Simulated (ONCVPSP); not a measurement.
**An ONCV potential for tin, from input to tests**

Do these settings give a usable potential? It is generated, then checked for transferability, scattering, ghosts and hardness.

Program: ONCVPSP 4.0.1.1 (patched build). Reference atom: PBE, scalar-relativistic, spherical and spin-unpolarised. All values are calculated.

## (1) The atom and the settings

The settings as typed:

| Property | Result |
| --- | --- |
| element | tin (Sn, Z = 50) |
| type | optimised norm-conserving Vanderbilt (ONCV) |
| frozen core | [Kr] |
| valence charge | 14 |
| reference configuration | 4d10 5s1.75 5p2.25 |
| partial waves | 5s: rc 1.95 bohr, ncon 3, nbas 7, qcut 2.8 1/bohr, 1 projector; 5p: rc 2.00 bohr, ncon 4, nbas 7, qcut 3.4 1/bohr, 2 projectors, debl 3.7 Ha; 4d: rc 1.60 bohr, ncon 4, nbas 8, qcut 8.4 1/bohr, 2 projectors, debl 0.9 Ha |
| local potential | polynomial inside 1.10 bohr (lpopt 3, dvloc0 1 Ha) |
| core correction | polynomial model core, fcfact 0.5 |

An earlier all-electron run gives the scale for the radii.

All-electron outer shells of the reference configuration (PBE, scalar-relativistic, ld1.x):

```json
{"shell": "4s", "level (eV)": "-134.33", "outermost node (bohr)": "0.40", "outermost maximum (bohr)": "0.74"}
{"shell": "4p", "level (eV)": "-90.10", "outermost node (bohr)": "0.41", "outermost maximum (bohr)": "0.79"}
{"shell": "4d", "level (eV)": "-26.22", "outermost node (bohr)": "0.39", "outermost maximum (bohr)": "0.88"}
{"shell": "5s", "level (eV)": "-10.77", "outermost node (bohr)": "0.98", "outermost maximum (bohr)": "2.01"}
{"shell": "5p", "level (eV)": "-3.86", "outermost node (bohr)": "1.09", "outermost maximum (bohr)": "2.55"}
```

## (2) Generation

The input, Sn.dat:

```
# ATOM AND REFERENCE CONFIGURATION
# atsym  z   nc   nv     iexc    psfile
  Sn 50.00    8    3        4      upf
#
#   n    l    f
    1    0    2.00
    2    0    2.00
    2    1    6.00
    3    0    2.00
    3    1    6.00
    3    2   10.00
    4    0    2.00
    4    1    6.00
    4    2   10.00
    5    0    1.75
    5    1    2.25
#
# PSEUDOPOTENTIAL AND OPTIMIZATION
# lmax
    2
#
#   l,   rc,      ep,       ncon, nbas, qcut
    0    1.95    0.00    3    7    2.80
    1    2.00    0.00    4    7    3.40
    2    1.60    0.00    4    8    8.40
#
# LOCAL POTENTIAL
# lloc, lpopt,  rc(5),   dvloc0
    4    3    1.10    1.00
#
# VANDERBILT-KLEINMAN-BYLANDER PROJECTORs
# l, nproj, debl
    0    1    1.10
    1    2    3.70
    2    2    0.90
#
# MODEL CORE CHARGE
# icmod, fcfact, rcfact
    1    0.50    0.00
#
# LOG DERIVATIVE ANALYSIS
# epsh1, epsh2, depsh
   -2.00    5.00    0.02
#
# OUTPUT GRID
# rlmax, drl
    6.00    0.01
#
# TEST CONFIGURATIONS
# ncnf
    4
# nvcnf
#   n    l    f
    3
    4    2   10.00
    5    0    2.00
    5    1    2.00
#
    3
    4    2   10.00
    5    0    2.00
    5    1    1.00
#
    3
    4    2   10.00
    5    0    2.00
    5    1    0.00
#
    3
    4    2   10.00
    5    0    2.00
    5    1    1.50
#
```

The run is started by

```bash
oncvpsp.x < Sn.dat > Sn.out
```

Output in Sn.out (without the consistency checks and plot data):

```text
ONCVPSP  (Optimized Norm-Conservinng Vanderbilt PSeudopotential)
scalar-relativistic version 4.0.1.1, modified

#   n    l    f        energy (Ha)
    1    0    2.00    -1.0662694E+03
    2    0    2.00    -1.6098036E+02
    2    1    6.00    -1.4451089E+02
    3    0    2.00    -3.1076890E+01
    3    1    6.00    -2.5695345E+01
    3    2   10.00    -1.7412523E+01
    4    0    2.00    -4.9364631E+00
    4    1    6.00    -3.3109876E+00
    4    2   10.00    -9.6355154E-01
    5    0    1.75    -3.9596507E-01
    5    1    2.25    -1.4171036E-01

Reference configufation results
  iterations    25
  all-electron total energy (Ha)   -6.17713901D+03

Begin loop to  construct optimized pseudo wave functions
and semi-local pseudopoentials for all angular momenta

Calculating optimized projector #   1

 for l=   0

    Fraction of norm inside rc  0.333550
    Optimizing pswf for qcut=   2.80 a_B^-1,  ecut=   3.92 Ha
    Residual kinetic energy error=  7.55D-03 Ha

    Energy error per electron        Cutoff
         Ha          eV             Ha
         0.01000     0.27211        3.65
         0.00100     0.02721       18.62
         0.00010     0.00272       38.05
         0.00001     0.00027       77.10

   Wellstate for l =  1  n =  7
     eigenvalue =   3.5583
     asymptotic potential =   4.0583
     half-point radius =  3.3731

Calculating optimized projector #   1

 for l=   1

    Fraction of norm inside rc  0.151128
    Optimizing pswf for qcut=   3.40 a_B^-1,  ecut=   5.79 Ha
    Residual kinetic energy error=  4.60D-04 Ha

    Energy error per electron        Cutoff
         Ha          eV             Ha
         0.01000     0.27211        1.46
         0.00100     0.02721        4.99
         0.00010     0.00272       12.53
         0.00001     0.00027       35.52

Calculating optimized projector #   2

 for l=   1

    Fraction of norm inside rc  0.130661
    Optimizing pswf for qcut=   3.40 a_B^-1,  ecut=   5.79 Ha
    Residual kinetic energy error=  1.01D-01 Ha

    Energy error per electron        Cutoff
         Ha          eV             Ha
         0.01000     0.27211       22.46
         0.00100     0.02721       47.88
         0.00010     0.00272       56.06
         0.00001     0.00027       85.83

WARNING wellstate: negative energy specified for n= 5 l=  2
WARNING scattering state with energy  0.25000000
WARNING will be used for the first projector

   Wellstate for l =  2  n =  5
     eigenvalue =   0.2500
     asymptotic potential =   0.7500
     half-point radius =  5.7676

Calculating optimized projector #   1

 for l=   2

    Fraction of norm inside rc  0.870335
    Optimizing pswf for qcut=   8.41 a_B^-1,  ecut=  35.39 Ha
    Residual kinetic energy error=  7.86D-05 Ha

    Energy error per electron        Cutoff
         Ha          eV             Ha
         0.01000     0.27211       25.74
         0.00100     0.02721       30.56
         0.00010     0.00272       35.15
         0.00001     0.00027       86.28

Calculating optimized projector #   2

 for l=   2

    Fraction of norm inside rc  0.036558
    Optimizing pswf for qcut=   8.41 a_B^-1,  ecut=  35.39 Ha
    Residual kinetic energy error=  1.55D-05 Ha

    Energy error per electron        Cutoff
         Ha          eV             Ha
         0.01000     0.27211       19.95
         0.00100     0.02721       26.71
         0.00010     0.00272       31.93
         0.00001     0.00027       37.15

Construct Vanderbilt / Kleinmman-Bylander projectors

B matrix Hermiticity error, ll=   1
   1   2   -1.9597E-04

  Orthonormal projector coefficients  8.4431E+00  1.2890E+00

B matrix Hermiticity error, ll=   2
   1   2    1.0777E-04

  Orthonormal projector coefficients -1.5798E+00 -8.6054E-01

Model core correction analysis
  based on d2Exc/dn_idn_j

d2excae - all-electron derivatives

   -2.234776D-02   -4.832499D-03   -1.641434D-03
   -5.675248D-03   -7.645817D-03   -2.733165D-03
   -2.271221D-03   -3.443585D-03   -1.293515D-03

d2excps - pseudofunction derivatives with no core correction

   -3.508701D-02   -6.140473D-03   -1.964603D-03
   -7.097077D-03   -8.282452D-03   -3.065374D-03
   -2.679446D-03   -3.871703D-03   -1.455912D-03

rms 2nd derivative error    4.307838E-03

Polynomial model core charge

d2excps - pseudofunction derivatives with core correction

   -2.328478D-02   -5.205319D-03   -1.744748D-03
   -6.048097D-03   -7.369635D-03   -2.750170D-03
   -2.374514D-03   -3.460408D-03   -1.308143D-03

rms 2nd derivative error    3.733351E-04

Pseudoatom total energy  -68.249596

Diagnostic tests using Vanderbilt-Kleinman-Bylander pseudopotentials
  1 or more projectors used as specified by nproj input data

   l    rcore       rmatch      e in        delta e   norm test  slope test

   0   1.9592359   2.0187225  -0.3959651   0.0000663   1.0000500   1.0158600

   1   2.0066824   2.0676097  -0.1417104   0.0000013   1.0000160   1.0000104
   1   2.0066824   2.0676097   3.5582896   0.0000187   0.9999605   0.9999605

   2   1.6082493   1.6570792  -0.9635515  -0.0000081   1.0001646   1.0001776
   2   1.6082493   1.6570792   0.2500000   0.0000006   1.0003066   1.0003066

 Testing for bound ghosts
   n   l    E NL Schr. Eq   E Basis Diag.   E Cutoff

       0                       -4.434049     32.50  WARNING - GHOST(-)
   1   0       -0.395899       -0.392165     32.50

   2   1       -0.141709       -0.121957     54.56

   3   2       -0.963560       -0.963478    133.62

 Testing for highly-localized positive-energy ghosts
       l    <radius>/rc     E Basis Diag.   E Cutoff

       1        0.414666        2.881174     54.56  WARNING - GHOST(+)

Test configuration 0

   n   l     f        eae           eps        diff
   1   0  2.0000-1066.26938085
   2   0  2.0000 -160.98035836
   2   1  6.0000 -144.51089220
   3   0  2.0000  -31.07688957
   3   1  6.0000  -25.69534547
   3   2 10.0000  -17.41252262
   4   0  2.0000   -4.93646311
   4   1  6.0000   -3.31098763
   4   2 10.0000   -0.96355154   -0.96355969   -8.15D-06
   5   0  1.7500   -0.39596507   -0.39589879    6.63D-05
   5   1  2.2500   -0.14171036   -0.14170904    1.31D-06

    Total energies and differences
      AE_ref= -6.17713901D+03  AE_tst= -6.17713901D+03  dif=  0.00D+00
      PS_ref= -6.82495956D+01  PS_tst= -6.82495956D+01  dif= -9.95D-14
      PSP excitation error=  9.95D-14

Test configuration 1

   n   l     f        eae           eps        diff
   1   0  2.0000-1066.25467375
   2   0  2.0000 -160.96597558
   2   1  6.0000 -144.49652697
   3   0  2.0000  -31.06233310
   3   1  6.0000  -25.68079503
   3   2 10.0000  -17.39799707
   4   0  2.0000   -4.92185075
   4   1  6.0000   -3.29642165
   4   2 10.0000   -0.94956597   -0.94927048    2.95D-04
   5   0  2.0000   -0.38767815   -0.38758415    9.40D-05
   5   1  2.0000   -0.13576403   -0.13578633   -2.23D-05

    Total energies and differences
      AE_ref= -6.17713901D+03  AE_tst= -6.17720227D+03  dif= -6.33D-02
      PS_ref= -6.82495956D+01  PS_tst= -6.83128456D+01  dif= -6.33D-02
      PSP excitation error= -1.59D-05

Test configuration 2

   n   l     f        eae           eps        diff
   1   0  2.0000-1066.55068153
   2   0  2.0000 -161.26053810
   2   1  6.0000 -144.79125816
   3   0  2.0000  -31.35649982
   3   1  6.0000  -25.97497354
   3   2 10.0000  -17.69213282
   4   0  2.0000   -5.21546190
   4   1  6.0000   -3.59004514
   4   2 10.0000   -1.24234697   -1.24028855    2.06D-03
   5   0  2.0000   -0.65457098   -0.65436273    2.08D-04
   5   1  1.0000   -0.37688501   -0.37691877   -3.38D-05

    Total energies and differences
      AE_ref= -6.17713901D+03  AE_tst= -6.17694963D+03  dif=  1.89D-01
      PS_ref= -6.82495956D+01  PS_tst= -6.80601206D+01  dif=  1.89D-01
      PSP excitation error= -9.86D-05

Test configuration 3

   n   l     f        eae           eps        diff
   1   0  2.0000-1066.90399174
   2   0  2.0000 -161.61071842
   2   1  6.0000 -145.14177741
   3   0  2.0000  -31.70583312
   3   1  6.0000  -26.32432809
   3   2 10.0000  -18.04140377
   4   0  2.0000   -5.56333951
   4   1  6.0000   -3.93780369
   4   2 10.0000   -1.58788824   -1.58292184    4.97D-03
   5   0  2.0000   -0.95884427   -0.95863602    2.08D-04

    Total energies and differences
      AE_ref= -6.17713901D+03  AE_tst= -6.17643687D+03  dif=  7.02D-01
      PS_ref= -6.82495956D+01  PS_tst= -6.75471397D+01  dif=  7.02D-01
      PSP excitation error= -3.18D-04

Test configuration 4

   n   l     f        eae           eps        diff
   1   0  2.0000-1066.39438291
   2   0  2.0000 -161.10515319
   2   1  6.0000 -144.63576922
   3   0  2.0000  -31.20136348
   3   1  6.0000  -25.81983017
   3   2 10.0000  -17.53701569
   4   0  2.0000   -5.06069916
   4   1  6.0000   -3.43528639
   4   2 10.0000   -1.08815331   -1.08712961    1.02D-03
   5   0  2.0000   -0.51537620   -0.51522406    1.52D-04
   5   1  1.5000   -0.25090193   -0.25092277   -2.08D-05

    Total energies and differences
      AE_ref= -6.17713901D+03  AE_tst= -6.17710614D+03  dif=  3.29D-02
      PS_ref= -6.82495956D+01  PS_tst= -6.82166787D+01  dif=  3.29D-02
      PSP excitation error= -4.87D-05
```

Run time: 5 s. Hardware: 1 thread of Neoverse-N1, shared host.

The projector energies used in the d channel were -0.964, 0.250 Ha; the program set a typed value aside.

Partial waves on a coarse radial grid (AE all-electron, PS pseudo):

```csv
r (bohr),5s AE,5s PS,5p AE,5p PS
0.100,-0.1361,0.0181,-0.0647,0.0016
0.200,0.1731,0.0363,0.1370,0.0064
0.300,0.1907,0.0553,0.1314,0.0141
0.400,-0.0260,0.0766,-0.0089,0.0249
0.500,-0.2377,0.1020,-0.1511,0.0388
0.600,-0.3439,0.1331,-0.2367,0.0562
0.700,-0.3389,0.1705,-0.2574,0.0775
0.800,-0.2536,0.2135,-0.2266,0.1030
0.900,-0.1233,0.2604,-0.1618,0.1326
1.000,0.0240,0.3095,-0.0787,0.1657
1.100,0.1695,0.3596,0.0113,0.2016
1.200,0.3024,0.4109,0.1009,0.2396
1.300,0.4175,0.4641,0.1855,0.2793
1.400,0.5127,0.5196,0.2625,0.3204
1.500,0.5883,0.5761,0.3309,0.3624
1.600,0.6458,0.6303,0.3904,0.4048
1.700,0.6871,0.6769,0.4411,0.4462
1.800,0.7143,0.7108,0.4837,0.4848
1.900,0.7295,0.7292,0.5186,0.5187
2.000,0.7347,0.7346,0.5466,0.5466
2.100,0.7316,0.7315,0.5685,0.5685
2.200,0.7217,0.7217,0.5848,0.5848
2.300,0.7065,0.7065,0.5962,0.5962
2.400,0.6871,0.6871,0.6033,0.6033
2.500,0.6644,0.6644,0.6066,0.6066
2.600,0.6393,0.6393,0.6065,0.6065
```

Densities times 4π (e/bohr³); a dash where the program caps the true core:

```csv
r (bohr),pseudo valence,true core,model core
0.100,0.1002,–,44.14
0.300,2.597,–,42.55
0.500,10.76,81.58,36.03
0.700,16.77,28.46,24.83
0.900,14.4,13.76,13.2
1.100,8.494,5.359,5.353
1.300,4.284,1.844,1.844
1.500,2.275,0.5991,0.5991
1.700,1.347,0.1899,0.1899
1.900,0.8692,0.05972,0.05972
2.100,0.594,0.01878,0.01878
2.300,0.423,0.005925,0.005925
2.500,0.309,0.001879,0.001879
```

## (3) The configuration tests of the same run

The tests as a table, with energies relative to 4d10 5s1.75 5p2.25.

```tsv
valence configuration	charge	ΔE all-electron (eV)	error AE − PS (meV)
4d10 5s2 5p2	0	-1.722	-0.4
4d10 5s2 5p1	+1	5.153	-2.7
4d10 5s2 5p0	+2	19.106	-8.7
4d10 5s2 5p1.5	+0.5	0.894	-1.3
```

## (4) Does it scatter like the atom?

Taken from the files of the generation run. The phase is arctan(r·R′/R) of the radial function R, unwrapped, with energies in Ha. A pole is an energy at which the radial function vanishes at the test radius. The pseudo phase is shifted by a multiple of π to meet the all-electron one at the reference energy. Levels narrower than the energy grid can be missing from the poles. The last column is the largest difference on the grid between −0.5 and +0.5 Ha.

| channel | radius (bohr) | reference (Ha) | poles AE | poles PS | window around the reference with phases within 0.05 rad (Ha) | largest difference near zero (rad) |
| --- | --- | --- | --- | --- | --- | --- |
| s | 1.98 | -0.40 | 1.91 | 1.47 | below 1.5 | 0.010 |
| p | 2.03 | -0.14 | 2.62 | 2.48, 2.93 | below 2.8 | 0.006 |
| d | 1.63 | -0.96 | -0.35 | -0.35 | the whole range | 0.000 |

Phases (rad) along the scan:

| E (Ha) | s AE | s PS | d AE | d PS |
| --- | --- | --- | --- | --- |
| -1.98 | 1.075 | 1.062 | 0.734 | 0.734 |
| -1.62 | 0.936 | 0.922 | 0.135 | 0.135 |
| -1.26 | 0.679 | 0.663 | -0.821 | -0.821 |
| -0.90 | 0.168 | 0.156 | -1.299 | -1.299 |
| -0.54 | -0.533 | -0.534 | -1.503 | -1.503 |
| -0.18 | -0.993 | -0.994 | -1.620 | -1.620 |
| 0.18 | -1.224 | -1.231 | -1.706 | -1.706 |
| 0.54 | -1.353 | -1.367 | -1.782 | -1.782 |
| 0.90 | -1.436 | -1.459 | -1.861 | -1.861 |
| 1.26 | -1.494 | -1.531 | -1.957 | -1.957 |
| 1.62 | -1.540 | -1.599 | -2.088 | -2.088 |
| 1.98 | -1.578 | -1.681 | -2.290 | -2.290 |
| 2.34 | -1.614 | -1.823 | -2.631 | -2.631 |
| 2.70 | -1.649 | -2.305 | -3.157 | -3.157 |
| 3.06 | -1.686 | -3.971 | -3.687 | -3.687 |
| 3.42 | -1.730 | -4.420 | -4.030 | -4.030 |
| 3.78 | -1.787 | -4.548 | -4.230 | -4.230 |
| 4.14 | -1.869 | -4.613 | -4.353 | -4.353 |
| 4.50 | -2.007 | -4.655 | -4.436 | -4.436 |
| 4.86 | -2.292 | -4.686 | -4.495 | -4.495 |

## (5) Convergence and ghost test

From the same output: the cutoffs (Ha) at which the residual kinetic energy of the hardest occupied pseudo-wave falls to 1 and 0.1 mHa per electron are 31 Ha and 38 Ha.

The program's own ghost test: GHOST(-) flagged for s at -120.7 eV; GHOST(+) flagged for p at 78.4 eV.

Cutoff (Ha) at which the first wave of each channel reaches a given error (Ha per electron):

| error | s | p | d |
| --- | --- | --- | --- |
| 1.0e-02 | 3.7 | 1.5 | 25.7 |
| 3.2e-03 | 6.6 | 3.5 | 28.4 |
| 1.0e-03 | 18.6 | 5.0 | 30.6 |
| 3.2e-04 | 32.4 | 6.4 | 32.8 |
| 1.0e-04 | 38.1 | 12.5 | 35.1 |
| 3.2e-05 | 52.9 | 30.0 | 55.7 |
| 1.0e-05 | 77.1 | 35.5 | 86.3 |

## (6) What came out

```
                                                quantity                       value
  cutoffs for 1 and 0.1 mHa per electron, occupied waves             31 Ha and 38 Ha
                                            bound ghosts             s at -120.66 eV
                                          GHOST(+) flags                  p at 78 eV
                            largest test error (AE − PS)  -8.7 meV, for 4d10 5s2 5p0
largest phase difference near zero energy, channels read                   0.010 rad
 rms error of d²Exc/dn², without and with the model core           4.31 and 0.37 mHa
                 projector energies reset by the program         d: -0.964, 0.250 Ha
```

In words: It has a bound ghost (s), a state that the atom doesn't have, and that rules the file out. The worst unpolarised test, 4d10 5s2 5p0, is off by 8.7 meV on 19.1 eV; by total energies transferability rates as good. Atomic tests can pass in spite of a ghost, since they solve only for the levels asked. The potential is of middling hardness: the looser tolerance needs 31 Ha. At the looser tolerance the 4d wave is the slowest; 5s needs 19 Ha. Near zero energy the phases of the channels with partial waves agree within 0.010 rad. The program also flags highly localised states, GHOST(+) (p). These are tests on the free atom; a crystal test is still owed.
